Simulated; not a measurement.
# HgPtW3: a trial structure relaxed, part 2 of 3

Where does HgPtW3 go from the start given, cubic perovskite type (Pm-3m, No. 221)?

DFT PBE, scalar-relativistic, plane waves, PAW.

**3. A loose first relaxation**

input.yaml reads:

```yaml
crystal:
  lattice:
    - [4.3746980749, 0.0, 0.0]
    - [0.0, 4.3746980749, 0.0]
    - [0.0, 0.0, 4.3746980749]
  atoms:
    - { symbol: Hg, position: [0.0, 0.0, 0.0] }
    - { symbol: Pt, position: [0.5, 0.5, 0.5] }
    - { symbol: W, position: [0.0, 0.5, 0.5] }
    - { symbol: W, position: [0.5, 0.0, 0.5] }
    - { symbol: W, position: [0.5, 0.5, 0.0] }
basis:
  ecutwfc: 420
kpoints:
  mp_grid: { grid: [4, 4, 4] }
hamiltonian:
  xc: pbe
scf:
  occupations: { method: gaussian, width: 0.1 }
  lower_state_search: "off"
output:
  forces: true
  stress: true
  eigenvalues: true
relax:
  adjacent_minimum: "off"
  f_tol: 0.04
  max_steps: 70
  cell: { stress_tol: 0.4 }
```

The run is started by

```
$ dft run input.yaml --threads 1 --pin off --max-ram 2560MiB --backend cpu --events-out ev --progress --plain --runs-dir out
```

Standard output:

```text
Warning: RAYON_NUM_THREADS=1 ignored (pool sized by the plan → 1); use --threads N
Engine: dft, aarch64-unknown-linux-gnu
Pseudopotentials: kind: paw
Pseudopotential: Hg, paw, valence charge 20, recommended cutoff 420 eV (normal), Hg.paw
Pseudopotential: Pt, paw, valence charge 18, recommended cutoff 420 eV (normal), Pt.paw
Pseudopotential: W, paw, valence charge 14, recommended cutoff 420 eV (normal), W.paw
Functional definition: PBE
  parameter kappa = 0.804
  parameter beta = 0.06672455060314922
  exchange = pbe_x(kappa = kappa, mu = beta*pi^2/3)
  correlation = pbe_c(beta = beta)
Crystal: 5 atoms, lattice volume = 83.723 Å³
Basis set: ecut = 420 eV, 1647 PW (Γ), exchange–correlation on 60×60×60 points (8 copies of the dense FFT grid, shifted against one another)
Bands: 48, of which v1, the nominal top of the filled ones, is band 40 counted from 1 (39 counted from 0)
Symmetry: 48 space group operations
Space group: Pm-3m (ITA 221), of the structure as read, at distance tolerance 4.4e-5 Å
k-points: 10 of 64
Non-local potential: Hg, projectors of the file, l = 0: 3, l = 1: 2, l = 2: 2, l = 3: 1
Non-local potential: Pt, projectors of the file, l = 0: 3, l = 1: 2, l = 2: 2, l = 3: 1
Non-local potential: W, projectors of the file, l = 0: 3, l = 1: 2, l = 2: 2, l = 3: 1
PAW form: soft (Blöchl's): semilocal exchange-correlation on the pseudo side does not see the compensation charge
PAW one-centre angular grid: Hg, 590 points (default); XC on 64 Gauss nodes
PAW one-centre angular grid: Pt, 590 points (default); XC on 64 Gauss nodes
PAW one-centre angular grid: W, 590 points (default); XC on 64 Gauss nodes
Initial density: superposition of atomic densities (neutral atoms: chi_scale 0, normalization atom), corrected by the library's trained network
Initial wavefunctions: pseudopotential atomic-orbital guess
Functional: x = pbe(κ = 0.804, μ = 0.2195149727645171), c = pbe(β = 0.06672455060314922)
SCF iter   1: F=—  HF=-57475.616855 eV  |F-HF|=—  |Δ(HF+E_count)|=         —  Δρ=1.69e-2  dr2=1.77e-1  ethr=1.77e-3  ⟨swp⟩=5.2  Hψ=1620  notcnv=0
preconditioner: auto → Kerker (q_TF=auto, 2.708 Å⁻¹)  [metal: Δε(μ)=0.083 eV  Ē_g=7.432 eV  σ=0.100 eV  W_gap=0.39  n_scr=26 (ndim 8)  ℏωp=25.7 eV  f_vac=0.000  D(μ)=5.38/eV (n_scr^D=56)]
SCF iter   2: F=—  HF=-57475.583198 eV  |F-HF|=—  |Δ(HF+E_count)|=   3.37e-2  Δρ=9.14e-3  dr2=5.25e-2  ethr=2.22e-4  ⟨swp⟩=1.3  Hψ=587  notcnv=0
SCF iter   3: F=—  HF=-57475.571747 eV  |F-HF|=—  |Δ(HF+E_count)|=   1.15e-2  Δρ=1.13e-3  dr2=1.22e-3  ethr=6.57e-5  ⟨swp⟩=2.0  Hψ=672  notcnv=0
SCF iter   4: F=—  HF=-57475.571580 eV  |F-HF|=—  |Δ(HF+E_count)|=   1.68e-4  Δρ=2.79e-4  dr2=1.18e-4  ethr=1.53e-6  ⟨swp⟩=2.2  Hψ=676  notcnv=0
SCF iter   5: F=—  HF=-57475.571554 eV  |F-HF|=—  |Δ(HF+E_count)|=   2.60e-5  Δρ=7.10e-5  dr2=8.38e-6  ethr=1.47e-7  ⟨swp⟩=2.0  Hψ=621  notcnv=0
SCF iter   6: F=—  HF=-57475.571474 eV  |F-HF|=—  |Δ(HF+E_count)|=   7.97e-5  Δρ=1.92e-5  dr2=4.43e-7  ethr=1.05e-8  ⟨swp⟩=2.0  Hψ=646  notcnv=0
SCF iter   7: F=-57475.571474 eV  HF=-57475.571474 eV  |F-HF|=1.98e-9  |Δ(HF+E_count)|=   6.07e-8  Δρ=4.05e-6  dr2=7.56e-9  ethr=1.25e-10  ⟨swp⟩=9.1  Hψ=1832  notcnv=0
SCF 1 converged in 7 iterations: F = -57475.571474 eV  dr2 = 7.56e-9
relax step   1: F+E_penalty+E_count = -57475.57147374 eV  Δ(F+E_penalty+E_count) = +0.000e0 eV  max|allowed force component| = 1.586e-28 eV/Å  Δτ_max = 0.0000 Å  P = +76.938 GPa  Ω = 83.723 Å³  (7 SCF iters, dr2 threshold 1.00e-7 eV, accepted)
Crystal: 5 atoms, lattice volume = 96.574 Å³
Basis set: ecut = 420 eV, 1863 PW (Γ), exchange–correlation on 60×60×60 points (8 copies of the dense FFT grid, shifted against one another)
Initial density: handed on by an earlier stage of this run
Initial wavefunctions: those handed on with the density
iter 1 solved again at ethr=3.67e-4 eV; its pass at ethr=3.10e-3 eV (dr2=2.94e-1 eV) is discarded
SCF iter   1: F=—  HF=-57479.558809 eV  |F-HF|=—  |Δ(HF+E_count)|=         —  Δρ=1.40e-2  dr2=2.94e-1  ethr=3.67e-4  ⟨swp⟩=1.0  Hψ=2313  notcnv=0
preconditioner: auto → Kerker (q_TF=auto, 2.644 Å⁻¹)  [metal: Δε(μ)=0.043 eV  Ē_g=6.595 eV  σ=0.100 eV  W_gap=0.23  n_scr=26 (ndim 8)  ℏωp=23.9 eV  f_vac=0.000  D(μ)=5.63/eV (n_scr^D=56)]
SCF iter   2: F=—  HF=-57479.511359 eV  |F-HF|=—  |Δ(HF+E_count)|=   4.75e-2  Δρ=7.30e-3  dr2=8.52e-2  ethr=3.67e-4  ⟨swp⟩=1.4  Hψ=485  notcnv=0
SCF iter   3: F=—  HF=-57479.489818 eV  |F-HF|=—  |Δ(HF+E_count)|=   2.15e-2  Δρ=1.36e-3  dr2=4.05e-3  ethr=1.07e-4  ⟨swp⟩=2.0  Hψ=647  notcnv=0
SCF iter   4: F=—  HF=-57479.488761 eV  |F-HF|=—  |Δ(HF+E_count)|=   1.06e-3  Δρ=4.47e-4  dr2=2.86e-4  ethr=5.06e-6  ⟨swp⟩=2.0  Hψ=632  notcnv=0
SCF iter   5: F=—  HF=-57479.488779 eV  |F-HF|=—  |Δ(HF+E_count)|=   1.79e-5  Δρ=1.09e-4  dr2=2.26e-5  ethr=3.58e-7  ⟨swp⟩=2.0  Hψ=814  notcnv=0
SCF iter   6: F=—  HF=-57479.488775 eV  |F-HF|=—  |Δ(HF+E_count)|=   3.54e-6  Δρ=2.45e-5  dr2=8.58e-7  ethr=2.83e-8  ⟨swp⟩=2.0  Hψ=636  notcnv=0
SCF iter   7: F=-57479.488775 eV  HF=-57479.488775 eV  |F-HF|=1.52e-8  |Δ(HF+E_count)|=   9.78e-8  Δρ=6.24e-6  dr2=4.68e-8  ethr=6.25e-10  ⟨swp⟩=8.0  Hψ=1760  notcnv=0
SCF 2 converged in 7 iterations: F = -57479.488775 eV  dr2 = 4.68e-8
relax step   2: F+E_penalty+E_count = -57479.48877535 eV  Δ(F+E_penalty+E_count) = -3.917e0 eV  max|allowed force component| = 7.804e-29 eV/Å  Δτ_max = 0.0000 Å  P = +26.655 GPa  Ω = 96.574 Å³  energy of the carried Pulay correction = -6.855e-3 eV  (7 SCF iters, dr2 threshold 5.00e-7 eV, accepted)
Crystal: 5 atoms, lattice volume = 105.105 Å³
Basis set: ecut = 420 eV, 2103 PW (Γ), exchange–correlation on 60×60×60 points (8 copies of the dense FFT grid, shifted against one another)
iter 1 solved again at ethr=1.05e-4 eV; its pass at ethr=3.10e-3 eV (dr2=8.41e-2 eV) is discarded
SCF iter   1: F=—  HF=-57480.383616 eV  |F-HF|=—  |Δ(HF+E_count)|=         —  Δρ=7.61e-3  dr2=8.45e-2  ethr=1.05e-4  ⟨swp⟩=1.0  Hψ=1982  notcnv=0
preconditioner: auto → Kerker (q_TF=auto, 2.607 Å⁻¹)  [metal: Δε(μ)=0.038 eV  Ē_g=5.999 eV  σ=0.100 eV  W_gap=0.21  n_scr=26 (ndim 8)  ℏωp=22.9 eV  f_vac=0.000  D(μ)=6.41/eV (n_scr^D=80)]
SCF iter   2: F=—  HF=-57480.370750 eV  |F-HF|=—  |Δ(HF+E_count)|=   1.29e-2  Δρ=3.96e-3  dr2=2.25e-2  ethr=1.05e-4  ⟨swp⟩=1.1  Hψ=481  notcnv=0
SCF iter   3: F=—  HF=-57480.366055 eV  |F-HF|=—  |Δ(HF+E_count)|=   4.69e-3  Δρ=6.78e-4  dr2=5.97e-4  ethr=2.82e-5  ⟨swp⟩=2.0  Hψ=679  notcnv=0
SCF iter   4: F=—  HF=-57480.365924 eV  |F-HF|=—  |Δ(HF+E_count)|=   1.31e-4  Δρ=1.61e-4  dr2=4.15e-5  ethr=7.46e-7  ⟨swp⟩=2.3  Hψ=782  notcnv=0
SCF iter   5: F=—  HF=-57480.366303 eV  |F-HF|=—  |Δ(HF+E_count)|=   3.78e-4  Δρ=5.44e-5  dr2=6.31e-6  ethr=5.18e-8  ⟨swp⟩=2.0  Hψ=677  notcnv=0
SCF iter   6: F=—  HF=-57480.366302 eV  |F-HF|=—  |Δ(HF+E_count)|=   8.28e-7  Δρ=1.69e-5  dr2=7.40e-7  ethr=7.89e-9  ⟨swp⟩=2.3  Hψ=664  notcnv=0
SCF iter   7: F=-57480.366302 eV  HF=-57480.366302 eV  |F-HF|=6.52e-9  |Δ(HF+E_count)|=   9.49e-8  Δρ=4.23e-6  dr2=1.76e-8  ethr=6.25e-10  ⟨swp⟩=5.2  Hψ=1606  notcnv=0
SCF 3 converged in 7 iterations: F = -57480.366302 eV  dr2 = 1.76e-8
relax step   3: F+E_penalty+E_count = -57480.36630174 eV  Δ(F+E_penalty+E_count) = -8.775e-1 eV  max|allowed force component| = 2.382e-29 eV/Å  Δτ_max = 0.0000 Å  P = +7.818 GPa  Ω = 105.105 Å³  energy of the carried Pulay correction = -1.089e-2 eV  (7 SCF iters, dr2 threshold 5.00e-7 eV, accepted)
Crystal: 5 atoms, lattice volume = 109.102 Å³
iter 1 solved again at ethr=1.95e-5 eV; its pass at ethr=3.10e-3 eV (dr2=1.56e-2 eV) is discarded
SCF iter   1: F=—  HF=-57480.479597 eV  |F-HF|=—  |Δ(HF+E_count)|=         —  Δρ=3.32e-3  dr2=1.58e-2  ethr=1.95e-5  ⟨swp⟩=1.0  Hψ=1943  notcnv=0
preconditioner: auto → Kerker (q_TF=auto, 2.591 Å⁻¹)  [metal: Δε(μ)=0.065 eV  Ē_g=5.741 eV  σ=0.100 eV  W_gap=0.33  n_scr=26 (ndim 8)  ℏωp=22.5 eV  f_vac=0.000  D(μ)=6.59/eV (n_scr^D=80)]
SCF iter   2: F=—  HF=-57480.477227 eV  |F-HF|=—  |Δ(HF+E_count)|=   2.37e-3  Δρ=1.71e-3  dr2=3.95e-3  ethr=1.95e-5  ⟨swp⟩=1.2  Hψ=483  notcnv=0
SCF iter   3: F=—  HF=-57480.476442 eV  |F-HF|=—  |Δ(HF+E_count)|=   7.85e-4  Δρ=2.86e-4  dr2=8.68e-5  ethr=4.93e-6  ⟨swp⟩=2.0  Hψ=668  notcnv=0
SCF iter   4: F=—  HF=-57480.476966 eV  |F-HF|=—  |Δ(HF+E_count)|=   5.24e-4  Δρ=6.59e-5  dr2=5.48e-6  ethr=1.09e-7  ⟨swp⟩=2.0  Hψ=860  notcnv=0
SCF iter   5: F=—  HF=-57480.476965 eV  |F-HF|=—  |Δ(HF+E_count)|=   1.01e-6  Δρ=2.33e-5  dr2=9.88e-7  ethr=6.85e-9  ⟨swp⟩=2.0  Hψ=780  notcnv=0
SCF iter   6: F=-57480.476965 eV  HF=-57480.476965 eV  |F-HF|=8.11e-8  |Δ(HF+E_count)|=   1.17e-7  Δρ=7.10e-6  dr2=1.17e-7  ethr=6.25e-10  ⟨swp⟩=4.6  Hψ=1573  notcnv=0
SCF 4 converged in 6 iterations: F = -57480.476965 eV  dr2 = 1.17e-7
relax step   4: F+E_penalty+E_count = -57480.47696521 eV  Δ(F+E_penalty+E_count) = -1.107e-1 eV  max|allowed force component| = 2.766e-29 eV/Å  Δτ_max = 0.0000 Å  P = +1.406 GPa  Ω = 109.102 Å³  energy of the carried Pulay correction = -1.267e-2 eV  (6 SCF iters, dr2 threshold 5.00e-7 eV, accepted)
Crystal: 5 atoms, lattice volume = 110.107 Å³
Basis set: ecut = 420 eV, 2109 PW (Γ), exchange–correlation on 60×60×60 points (8 copies of the dense FFT grid, shifted against one another)
iter 1 solved again at ethr=9.22e-7 eV; its pass at ethr=3.10e-3 eV (dr2=7.37e-4 eV) is discarded
SCF iter   1: F=—  HF=-57480.480477 eV  |F-HF|=—  |Δ(HF+E_count)|=         —  Δρ=8.11e-4  dr2=9.20e-4  ethr=9.22e-7  ⟨swp⟩=2.3  Hψ=1899  notcnv=0
preconditioner: auto → Kerker (q_TF=auto, 2.587 Å⁻¹)  [metal: Δε(μ)=0.075 eV  Ē_g=5.666 eV  σ=0.100 eV  W_gap=0.36  n_scr=26 (ndim 8)  ℏωp=22.4 eV  f_vac=0.000  D(μ)=6.59/eV (n_scr^D=80)]
SCF iter   2: F=—  HF=-57480.480338 eV  |F-HF|=—  |Δ(HF+E_count)|=   1.39e-4  Δρ=4.10e-4  dr2=2.14e-4  ethr=9.22e-7  ⟨swp⟩=1.8  Hψ=490  notcnv=0
SCF iter   3: F=—  HF=-57480.480843 eV  |F-HF|=—  |Δ(HF+E_count)|=   5.05e-4  Δρ=6.96e-5  dr2=6.05e-6  ethr=2.68e-7  ⟨swp⟩=2.0  Hψ=627  notcnv=0
iter 4 did not close the SCF: its close was put off for the readings that it lacked (scf_convergence_deferred on its scf_iter line)
SCF iter   4: F=-57480.480842 eV  HF=-57480.480842 eV  |F-HF|=1.12e-7  |Δ(HF+E_count)|=   1.02e-6  Δρ=1.91e-5  dr2=3.60e-7  ethr=7.57e-9  ⟨swp⟩=2.0  Hψ=651  notcnv=0
iter 5 did not close the SCF: its close was put off for the readings that it lacked (scf_convergence_deferred on its scf_iter line)
SCF iter   5: F=-57480.480842 eV  HF=-57480.480842 eV  |F-HF|=2.44e-8  |Δ(HF+E_count)|=   4.97e-8  Δρ=4.93e-6  dr2=3.90e-8  ethr=4.50e-10  ⟨swp⟩=2.0  Hψ=801  notcnv=0
SCF iter   6: F=-57480.480842 eV  HF=-57480.480842 eV  |F-HF|=2.20e-9  |Δ(HF+E_count)|=   3.19e-9  Δρ=1.55e-6  dr2=4.48e-9  ethr=4.87e-11  ⟨swp⟩=1.9  Hψ=1333  notcnv=0
SCF 5 converged in 6 iterations: F = -57480.480842 eV  dr2 = 4.48e-9
relax step   5: F+E_penalty+E_count = -57480.48084189 eV  Δ(F+E_penalty+E_count) = -3.877e-3 eV  max|allowed force component| = 1.581e-28 eV/Å  Δτ_max = 0.0000 Å  P = -0.020 GPa  Ω = 110.107 Å³  energy of the carried Pulay correction = -1.310e-2 eV  (6 SCF iters, dr2 threshold 5.00e-7 eV, accepted)
Basis set: ecut = 420 eV, 2109 PW (Γ), exchange–correlation on 72×72×72 points (8 copies of the dense FFT grid, shifted against one another)
Initial wavefunctions: pseudopotential atomic-orbital guess (no wavefunctions were taken with the density)
iter 1 solved again at ethr=2.21e-7 eV; its pass at ethr=3.10e-3 eV (dr2=1.77e-4 eV) is discarded
SCF iter   1: F=—  HF=-57480.500545 eV  |F-HF|=—  |Δ(HF+E_count)|=         —  Δρ=1.01e-3  dr2=7.17e-5  ethr=2.21e-7  ⟨swp⟩=3.0  Hψ=2750  notcnv=0
preconditioner: auto → Kerker (q_TF=auto, 2.587 Å⁻¹)  [metal: Δε(μ)=0.080 eV  Ē_g=5.658 eV  σ=0.100 eV  W_gap=0.38  n_scr=26 (ndim 8)  ℏωp=22.4 eV  f_vac=0.000  D(μ)=6.55/eV (n_scr^D=80)]
SCF iter   2: F=—  HF=-57480.503067 eV  |F-HF|=—  |Δ(HF+E_count)|=   2.52e-3  Δρ=5.13e-4  dr2=1.54e-5  ethr=8.96e-8  ⟨swp⟩=2.2  Hψ=652  notcnv=0
SCF iter   3: F=—  HF=-57480.503927 eV  |F-HF|=—  |Δ(HF+E_count)|=   8.60e-4  Δρ=5.59e-5  dr2=4.66e-7  ethr=1.93e-8  ⟨swp⟩=2.0  Hψ=718  notcnv=0
SCF iter   4: F=—  HF=-57480.503935 eV  |F-HF|=—  |Δ(HF+E_count)|=   8.50e-6  Δρ=4.19e-6  dr2=5.44e-9  ethr=5.82e-10  ⟨swp⟩=2.0  Hψ=750  notcnv=0
iter 5 did not close the SCF: its close was put off for the readings that it lacked (scf_convergence_deferred on its scf_iter line)
SCF iter   5: F=-57480.503935 eV  HF=-57480.503935 eV  |F-HF|=1.11e-9  |Δ(HF+E_count)|=   3.13e-8  Δρ=9.97e-7  dr2=7.19e-10  ethr=6.80e-12  ⟨swp⟩=2.0  Hψ=811  notcnv=0
SCF iter   6: F=-57480.503935 eV  HF=-57480.503935 eV  |F-HF|=0.00e0  |Δ(HF+E_count)|=   1.40e-9  Δρ=1.81e-7  dr2=4.56e-11  ethr=1.00e-12  ⟨swp⟩=2.1  Hψ=1530  notcnv=0
SCF 6 converged in 6 iterations: F = -57480.503935 eV  dr2 = 4.56e-11
relax step   6: F+E_penalty+E_count = -57480.50393542 eV  Δ(F+E_penalty+E_count) = -2.309e-2 eV  max|allowed force component| = 1.687e-28 eV/Å  Δτ_max = 0.0000 Å  P = +0.321 GPa  Ω = 110.107 Å³  stress off target by 3.21e-1 GPa  SCF on the basis re-selected at this cell (its energy is not comparable with the rows above)  (6 SCF iters)
basis re-selected at this cell: Δ(F+E_penalty+E_count) = -2.309e-2 eV, ΔP = +0.341 GPa vs the last step (what re-selecting the basis moved, of the pressure what is left beyond the Pulay correction that the steps carried, after the strain that the cell walked since its last selection, with what the two solves' SCF thresholds leave and, on support functions, any second-order correction that the steps lacked; it is no measure of the basis error at this ecutwfc). The dense FFT grid was sized anew with the basis: this SCF ran on 36×36×36 points, the steps before it on 30×30×30, so part of this shift can come from that change (see relax.cell in the input reference). This SCF's stress stands 3.21e-1 GPa from its target on what of the cell is left free (relax.cell.stress_tol is 4.00e-1 GPa) and its largest allowed force component is 1.69e-28 eV/Å (relax.f_tol is 4.00e-2 eV/Å): within both
SCF converged after 6 iterations
Free energy (F): -57480.503935 eV
Harris-Foulkes:  -57480.503935 eV  (|F-HF|=0.00e0)
Internal energy: -57480.471206 eV  (E = F + TS)
E sigma→0 (E₀):  -57480.487571 eV
Entropy (-TS):   -0.032730 eV (-6.546 meV/atom)
Fermi energy:    15.652946 eV
--- Per-component energies (eV) ---
  E_band       = -1216.146075
  E_kinetic    = 2580.182659
  E_local      = -7903.127830  (includes V_loc(G=0)·N_el)
  E_nonlocal   = 275.637264
  E_hartree    = 3103.768177
  E_xc         = -1274.421897
  E_vxc        = -1270.161560  (∫ρ·V_xc dr)
  E_paw        = -45086.304139  (= ΣΔE_a)
  E_vpaw       = -1106.213803  (= ΣTr[D̂ρ^β])
  E_aug_tail   = 0.000922  (compensation charges beyond the density's cutoff)
  E_ewald      = -9176.206362
  E_smearing   = -0.032730  (= −TS)
  E_closure    = -0.000000  (closes the sum)
  Σ components = -57480.503935   (vs F -57480.503935, Δ=0.00e0)
--- Forces (eV/Å), atoms counted from 1 ---
  atom   1  Hg     0.00000000     0.00000000     0.00000000
  atom   2  Pt     0.00000000    -0.00000000    -0.00000000
  atom   3  W      0.00000000    -0.00000000     0.00000000
  atom   4  W      0.00000000     0.00000000     0.00000000
  atom   5  W      0.00000000     0.00000000     0.00000000
  max |Σ_I F_I| component: 2.50e-28 eV/Å
--- Stress (GPa, compression-positive) ---
        0.320928      -0.000000      -0.000000
       -0.000000       0.320928       0.000000
       -0.000000       0.000000       0.320928
  P = ⅓ Tr σ = 0.3209 GPa (3.209 kbar)
--- Band table (eV; the first three rows and the last of 10) ---
  k-point 0: bands = ["-99.0718", "-85.0366", "-59.0128", "-59.0049", "-59.0049", "-47.4943", "-47.4943", "-47.4943", "-39.3459", "-39.3459", "-39.3459", "-23.3445", "-23.3445", "-23.3445", "-23.1344", "-23.1344", "-23.1344", "-23.1333", "-23.1333", "-23.1333", "6.6437", "7.8543", "7.8543", "8.3967", "8.3967", "8.3967", "8.9405", "8.9405", "9.2371", "9.2371", "9.2371", "10.0322", "13.7618", "13.7618", "15.6693", "15.6693", "15.6693", "15.8637", "15.8637", "15.8637", "16.8744", "16.8744", "16.8744", "17.3955", "17.3955", "17.3955", "17.4680", "18.0777"]
  k-point 1: bands = ["-99.0718", "-85.0365", "-59.0121", "-59.0066", "-59.0049", "-47.4943", "-47.4943", "-47.4943", "-39.3459", "-39.3459", "-39.3332", "-23.3899", "-23.3410", "-23.3410", "-23.1437", "-23.1387", "-23.1387", "-23.1338", "-23.1338", "-23.1337", "7.0486", "7.8734", "8.4833", "8.5037", "8.6770", "8.6770", "8.9837", "9.0407", "9.1558", "9.2508", "9.2508", "10.3271", "12.9362", "14.0973", "14.6253", "14.6253", "14.8868", "15.4112", "15.4112", "15.7900", "16.8186", "16.8189", "16.9342", "16.9342", "17.2243", "17.3967", "17.7731", "18.1631"]
  k-point 2: bands = ["-99.0718", "-85.0364", "-59.0102", "-59.0095", "-59.0049", "-47.4943", "-47.4943", "-47.4943", "-39.3458", "-39.3458", "-39.3205", "-23.4378", "-23.3373", "-23.3373", "-23.1502", "-23.1436", "-23.1436", "-23.1342", "-23.1338", "-23.1338", "7.3728", "7.8918", "8.6011", "9.0010", "9.0277", "9.0432", "9.0721", "9.0721", "9.1999", "9.1999", "10.0008", "10.4272", "12.4663", "13.8393", "13.9382", "13.9382", "14.7837", "14.8577", "14.8577", "15.4207", "15.7137", "15.7479", "16.7727", "16.8930", "16.8930", "17.3420", "17.3979", "18.0809"]
  k-point 9: bands = ["-99.0718", "-85.0362", "-59.0095", "-59.0095", "-59.0095", "-47.4943", "-47.4943", "-47.4943", "-39.3204", "-39.3204", "-39.3204", "-23.5326", "-23.3896", "-23.3896", "-23.1988", "-23.1988", "-23.1988", "-23.0896", "-23.0896", "-23.0896", "8.8182", "8.8182", "8.8182", "9.1976", "9.1976", "9.9967", "9.9967", "9.9967", "10.5168", "10.5168", "10.6736", "11.5994", "11.5994", "11.5994", "11.7821", "14.4044", "14.4044", "14.4044", "15.1639", "15.1639", "15.1639", "15.5316", "15.5316", "15.5316", "16.4567", "16.4567", "17.2061", "17.2061"]
--- Relaxed structure (5 steps of the walk, 5 accepted, 1 SCFs on fresh bases) ---
  F+E_penalty+E_count = -57480.50393542 eV   max|allowed force component| = 1.687e-28 eV/Å   (the final SCF, on the basis selected at the relaxed cell)
  cell:  # Å, volume = 110.1067 Å³
    - [4.792968098155688, 4.582108326021299e-33, -1.0592614694129797e-33]
    - [4.582108326021299e-33, 4.792968098155688, 2.5679065925163143e-34]
    - [2.0222264416065976e-33, 0.0, 4.792968098155688]
  atoms:
    - { symbol: Hg, position: [6.574294578454851e-34, 8.804858810432797e-35, 5.576410579939528e-35] }
    - { symbol: Pt, position: [0.49999999999999994, 0.49999999999999994, 0.49999999999999994] }
    - { symbol: W, position: [-2.9643024661782268e-34, 0.49999999999999994, 0.49999999999999994] }
    - { symbol: W, position: [0.49999999999999994, -2.934952936813579e-35, 0.49999999999999994] }
    - { symbol: W, position: [0.49999999999999994, 0.49999999999999994, -1.7609717620856242e-35] }
```

Run time: 20 s. Hardware: 1 thread of Arm Neoverse V1, shared host; peak memory 0.41 GiB.

Relaxation path:

```
step  E - E(step 1) (eV/cell)  largest force component (eV/Å)  pressure (GPa)  volume (Å³)
   1                   0.0000                          0.0000           76.94        83.72
   2                  -3.9173                          0.0000           26.66        96.57
   3                  -4.7948                          0.0000            7.82       105.10
   4                  -4.9055                          0.0000            1.41       109.10
   5                  -4.9094                          0.0000           -0.02       110.11
   6                  -4.9325                          0.0000            0.32       110.11
```

Step 1 is the start. Step 6 repeats the geometry before it on a plane-wave basis chosen anew for that cell, so its energy need not be comparable with the rows above.

|  | before | after | change |
| --- | --- | --- | --- |
| a (Å) | 4.375 | 4.793 | +9.6 % |
| b (Å) | 4.375 | 4.793 | +9.6 % |
| c (Å) | 4.375 | 4.793 | +9.6 % |
| volume (Å³/atom) | 16.74 | 22.02 | +31.5 % |
| shortest distance (Å) | 2.187 | 2.396 | +9.6 % |
| space group (0.01 Å) | Pm-3m | Pm-3m | same |

The run keeps the 48 symmetry operations of the start, so it could not have lowered the symmetry.

[end of part 2 of 3]
